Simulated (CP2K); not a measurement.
# singlet C2H8NPSi: PDG

Wanted: the energy of singlet C2H8NPSi. 

The results are computed with CP2K 2026.2.

## Step 1: Starting point

The species is C2H8NPSi (13 atoms), meant as a singlet with charge 0. SMILES of the parent species: `C/N=C\[SiH2][PH2+]`. Geometry: relaxed at GFN2-xTB. This is one conformer, not always the lowest. That shape belongs to the parent species and isn't relaxed for this state.

Bond lengths: C1–N2 1.393 Å, N2–C3 1.222 Å, C3–Si4 2.006 Å, Si4–P5 2.236 Å, C1–H6 1.093 Å, C1–H7 1.093 Å, C1–H8 1.093 Å, C3–H9 1.082 Å, Si4–H10 1.462 Å, Si4–H11 1.462 Å, P5–H12 1.393 Å, P5–H13 1.393 Å. Some angles: C1–N2–C3 139.0°, N2–C3–Si4 122.0°, C3–Si4–P5 105.4°, N2–C1–H6 107.9°, N2–C1–H7 111.4°, N2–C1–H8 111.3°, N2–C3–H9 119.0°, Si4–C3–H9 118.9°, C3–Si4–H10 103.7°, C3–Si4–H11 103.7°.

## Step 2: A single-point energy at PDG

Contents of molecule.xyz:

```xyz
13

C     -1.679700     0.907670     1.396790
N     -0.677330     1.316960     0.520130
C      0.182870     0.822870    -0.194000
Si     0.442360    -1.161510    -0.328470
P      2.135110    -1.443750    -1.761320
H     -2.163040     1.803910     1.795370
H     -1.270100     0.334490     2.232690
H     -2.435320     0.308030     0.882740
H      0.822660     1.475050    -0.773350
H     -0.853730    -1.648920    -0.797850
H      0.715570    -1.570170     1.048530
H      1.727510    -0.602020    -2.793480
H      3.053130    -0.542610    -1.227790
```

Contents of qs.inp:

```
&GLOBAL
 PROJECT qs
 RUN_TYPE ENERGY
 PRINT_LEVEL MEDIUM
&END GLOBAL

&FORCE_EVAL
 METHOD Quickstep
 &DFT
  CHARGE 0
  MULTIPLICITY 1
  &QS
   METHOD PDG
   EPS_DEFAULT 1.0E-10
   &SE
    &COULOMB
     CUTOFF [angstrom] 50
     RC_RANGE [angstrom] 0
    &END COULOMB
    &EXCHANGE
     CUTOFF [angstrom] 50
     RC_RANGE [angstrom] 0
    &END EXCHANGE
   &END SE
  &END QS
  &POISSON
   PERIODIC NONE
   POISSON_SOLVER ANALYTIC
  &END POISSON
  &SCF
   SCF_GUESS ATOMIC
   EPS_SCF 1.0E-06
   MAX_SCF 80
   ADDED_MOS 8
   &DIAGONALIZATION
    ALGORITHM STANDARD
   &END DIAGONALIZATION
   &MIXING
    METHOD DIRECT_P_MIXING
    ALPHA 0.4
   &END MIXING
  &END SCF
  &PRINT
   &MOMENTS
    PERIODIC F
    REFERENCE COM
    MAX_MOMENT 1
   &END MOMENTS
   &MO ON
    ENERGIES T
    OCCUPATION_NUMBERS T
    NDIGITS 6
    &EACH
     QS_SCF 0
    &END EACH
    ADD_LAST NUMERIC
   &END MO
   &HIRSHFELD OFF
   &END HIRSHFELD
  &END PRINT
 &END DFT
 &SUBSYS
  &CELL
   ABC [angstrom] 17.5 15.5 17
   PERIODIC NONE
  &END CELL
  &TOPOLOGY
   COORD_FILE_NAME molecule.xyz
   COORD_FILE_FORMAT XYZ
   &CENTER_COORDINATES
   &END CENTER_COORDINATES
  &END TOPOLOGY
 &END SUBSYS
&END FORCE_EVAL
```

Command:

```bash
$ OMP_NUM_THREADS=1 cp2k.psmp -i qs.inp -o qs.out
```

The log of the run:

```text
CP2K| version string:                                       CP2K version 2026.2
[...]
 GLOBAL| Method name                                                        CP2K
[...]
 GLOBAL| Run type                                                         ENERGY
[...]
                             - Atoms:                                         13
[...]
                             - Spherical basis functions:                     28
[...]
 Number of electrons:                                                         30
[...]
     1 P_Mix/Diag. 0.40E+00    0.0     0.74784943       -18.9922443720 -1.90E+01
[...]
    17 DIIS/Diag.  0.22E-06    0.0     0.00000040       -26.4191566751 -1.50E-11
  *** SCF run converged in    17 steps ***
  Core-core repulsion energy [eV]:                           1920.89343190427576
  Core Hamiltonian energy [eV]:                             -1065.74725698013344
  Two-electron integral energy [eV]:                        -3148.09597675438454
  Electronic energy [eV]:                                   -2639.79524535732571
  Total energy [eV]:                                         -718.90181345304995
  Atomic reference energy [eV]:                               720.06230778791246
  Heat of formation [kcal/mol]:                                26.76163723806440
[...]
 SE_DIPOLE| Moment [Debye]          1.48028038      -0.69913628      -1.24021810
 SE_DIPOLE| Derivative [a.u.]       0.00000000       0.00000000       0.00000000
 ENERGY| Total FORCE_EVAL ( QS ) energy [hartree]            -26.419156675114785
[...]
```

Wall time 0.22 s (1 thread of Arm Neoverse V2, shared host).

## Step 3: Outcome

Level: PDG.

```
                                               quantity          value
                                           total energy   -26.41916 Eh
dipole moment (of the density that the program reports)         2.05 D
                    HOMO energy (Hartree–Fock orbitals)       -8.45 eV
                    LUMO energy (Hartree–Fock orbitals)       -0.81 eV
                  HOMO–LUMO gap (Hartree–Fock orbitals)        7.64 eV
                                      heat of formation  26.8 kcal/mol
```

In words: Mulliken charges run from -0.31 on C3 to +0.49 on Si4.
